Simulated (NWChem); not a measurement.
|  | SMILES | formula | geometry optimised at |
|---|---|---|---|
| A | [SH][HfH]([SH])[SH] | HfH4S3 | PBE0/def2-SVP |
| B | I/C=C\I | C2H2I2 | PBE0/def2-SVP |
| C | N(C)B | CH6BN | PBE0/def2-SVP |
| D | [OH][Hf]([F])=[S] | HfHSOF | PBE0/def2-SVP |

Question: Rank by dipole moment, lowest first, as NWChem gives it at HCTH/407/def2-SVP; def2 core potentials past Kr. Flexible species stand in one conformer each, which need not be the lowest.

Answer: B (0.88 D), A (1.54 D), C (2.28 D), D (4.89 D)
